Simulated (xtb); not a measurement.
**GFN2-xTB run of CH3InS (SMILES [CH2]1[S][InH]1)**

Aim: the vertical ionisation energy of CH3InS at GFN2-xTB, from 2 runs. 

Program for the calculation: xtb 6.7.1.

13 further runs of the same task are left out: 13 set aside as unsound or not needed.

### 1 The system as given

The species is CH3InS (6 atoms), meant as a singlet with charge 0. As SMILES, `[CH2]1[S][InH]1`. The shape comes from GFN2-xTB, which is rough for such elements, and wasn't checked as a minimum.

Bond lengths: C1–In3 2.170 Å, S2–In3 2.365 Å, C1–H4 1.085 Å, C1–H5 1.085 Å, In3–H6 1.756 Å. Angles: C1–In3–S2 52.0°, C1–In3–H6 157.0°, S2–In3–H6 151.0°, In3–C1–H4 122.7°, In3–C1–H5 122.8°, H4–C1–H5 112.6°. A long bond or contact: C1–S2 1.995 Å.

### 2 Energy and forces at GFN2-xTB

mol.coord reads:

```
$coord
     -0.276731493690     -1.497041035929     -0.871296024281  c
     -2.616741559292      1.425798361030     -1.316250937586  s
      0.906633902812      1.689245080064      1.421508682727  in
      0.557620384855     -1.920075126187     -2.695202987986  h
     -1.359204412398     -3.066307404340     -0.116218156664  h
      2.788442074975      3.368380125362      3.577459423790  h
$end
```

On the command line:

```sh
$ xtb --json --grad --gfn 2 -- mol.coord > run.log
```

Standard output:

```text
* xtb version 6.7.1
[...]
          :  # basis functions                  27          :
[...]
          :  # electrons                        16          :
[...]
          :  Hamiltonian                  GFN2-xTB          :
[...]
          :  net charge                          0          :
          :  unpaired electrons                  0          :
[...]
   *** convergence criteria satisfied after 13 iterations ***
[...]
         ::                     SUMMARY                     ::
         :::::::::::::::::::::::::::::::::::::::::::::::::::::
         :: total energy              -8.050233262386 Eh    ::
         :: gradient norm              0.000359513353 Eh/a0 ::
         :: HOMO-LUMO gap              1.503429577986 eV    ::
         ::.................................................::
         :: SCC energy                -8.100778638003 Eh    ::
         :: -> isotropic ES            0.015161569193 Eh    ::
         :: -> anisotropic ES          0.001348220225 Eh    ::
         :: -> anisotropic XC          0.005420789849 Eh    ::
         :: -> dispersion             -0.002994349037 Eh    ::
         :: repulsion energy           0.050545375618 Eh    ::
         :: add. restraining           0.000000000000 Eh    ::
         :: total charge               0.000000000000 e     ::
         :::::::::::::::::::::::::::::::::::::::::::::::::::::
[...]
         8        2.0000           -0.3599509              -9.7948 (HOMO)
         9                         -0.3047009              -8.2913 (LUMO)
[...]
     #   Z          covCN         q      C6AA      α(0)
     1   6 c        3.634    -0.097    22.781     6.869
     2  16 s        1.788    -0.282   153.202    20.833
     3  49 in       2.610     0.221   274.369    31.370
     4   1 h        0.925     0.069     2.092     2.262
     5   1 h        0.925     0.069     2.094     2.263
     6   1 h        0.893     0.020     2.747     2.594
[...]
     #   Z sym  total        # sym  WBO       # sym  WBO       # sym  WBO
 ---------------------------------------------------------------------------
     1   6 c    3.912 --     2 s    1.087     4 h    0.940     5 h    0.940
                             3 in   0.778     6 h    0.166
     2  16 s    2.230 --     1 c    1.087     3 in   0.965     6 h    0.157
     3  49 in   2.501 --     2 s    0.965     1 c    0.778     6 h    0.674
     4   1 h    0.995 --     1 c    0.940
     5   1 h    0.995 --     1 c    0.940
     6   1 h    1.000 --     3 in   0.674     1 c    0.166     2 s    0.157
 ---------------------------------------------------------------------------
[...]
molecular dipole:
                 x           y           z       tot (Debye)
 q only:        0.963      -0.163       0.644
   full:        1.226      -0.184       0.830       3.793
molecular quadrupole (traceless):
[...]
          | TOTAL ENERGY               -8.050233262386 Eh   |
          | GRADIENT NORM               0.000359513353 Eh/α |
          | HOMO-LUMO GAP               1.503429577986 eV   |
           -------------------------------------------------
[...]
```

Standard error:

```text
normal termination of xtb
```

Run time: 0.043 s. Hardware: 1 thread of Intel Xeon Platinum 8488C (Sapphire Rapids), shared host.

### 3 The doublet cation, same level

detailed.inp reads:

```
$chrg 1
$spin 1
$end
```

coord reads:

```
$coord
     -0.276731493690     -1.497041035929     -0.871296024281  c
     -2.616741559292      1.425798361030     -1.316250937586  s
      0.906633902812      1.689245080064      1.421508682727  in
      0.557620384855     -1.920075126187     -2.695202987986  h
     -1.359204412398     -3.066307404340     -0.116218156664  h
      2.788442074975      3.368380125362      3.577459423790  h
$end
```

On the command line:

```sh
$ xtb coord --input detailed.inp --grad -P 1 | tee coord.out
```

Standard output (excerpt; [...] marks lines left out):

```text
* xtb version 6.7.1
[...]
          :  # basis functions                  27          :
[...]
          :  # electrons                        15          :
[...]
          :  Hamiltonian                  GFN2-xTB          :
[...]
          :  net charge                          1          :
          :  unpaired electrons                  1          :
[...]
   *** convergence criteria satisfied after 16 iterations ***
[...]
         ::                     SUMMARY                     ::
         :::::::::::::::::::::::::::::::::::::::::::::::::::::
         :: total energy              -7.579828662355 Eh    ::
         :: gradient norm              0.061098003722 Eh/a0 ::
         :: HOMO-LUMO gap              2.086005967114 eV    ::
         ::.................................................::
         :: SCC energy                -7.630374037973 Eh    ::
         :: -> isotropic ES            0.109712281919 Eh    ::
         :: -> anisotropic ES         -0.012288730425 Eh    ::
         :: -> anisotropic XC          0.004360968608 Eh    ::
         :: -> dispersion             -0.002519548319 Eh    ::
         :: repulsion energy           0.050545375618 Eh    ::
         :: add. restraining           0.000000000000 Eh    ::
         :: total charge               1.000000000000 e     ::
         :::::::::::::::::::::::::::::::::::::::::::::::::::::
[...]
         8        1.2790           -0.5810977             -15.8125 (HOMO)
         9                         -0.5044384             -13.7265 (LUMO)
[...]
molecular dipole:
                 x           y           z       tot (Debye)
 q only:        0.341       0.887       0.647
   full:        0.413       0.981       0.740       3.295
molecular quadrupole (traceless):
[...]
          | TOTAL ENERGY               -7.579828662355 Eh   |
          | GRADIENT NORM               0.061098003722 Eh/α |
          | HOMO-LUMO GAP               2.086005967114 eV   |
           -------------------------------------------------
[...]
```

Standard error:

```text
normal termination of xtb
```

It took 0.039 s on 1 thread of Intel Xeon Platinum 8488C (Sapphire Rapids), shared host.

### 4 Outcome

Level: GFN2-xTB.

```
                                          quantity         value
                      singlet CH3InS: total energy   -8.05023 Eh
                     singlet CH3InS: dipole moment        3.79 D
                       singlet CH3InS: HOMO energy      -9.79 eV
                       singlet CH3InS: LUMO energy      -8.29 eV
                     singlet CH3InS: HOMO–LUMO gap       1.50 eV
                 singlet CH3InS: dispersion energy  -7.86 kJ/mol
          singlet CH3InS: largest force on an atom    0.012 eV/Å
    singlet CH3InS: mean polarisability (D4 model)    66.2 bohr³
                      doublet cation: total energy   -7.57983 Eh
       doublet cation: HOMO energy (partly filled)     -15.81 eV
                       doublet cation: LUMO energy     -13.73 eV
                 doublet cation: dispersion energy  -6.62 kJ/mol
          doublet cation: largest force on an atom    2.042 eV/Å
    doublet cation: mean polarisability (D4 model)    62.5 bohr³
vertical ionisation energy (to the doublet cation)     12.800 eV
```

**Reading.** Removing an electron at fixed nuclei costs 12.80 eV (1235 kJ/mol). xTB total energies overstate such differences by several eV unless an empirical shift is taken off; none is applied here. Mulliken charges (doublet cation) run from -0.11 on C1 to +0.42 on In3.
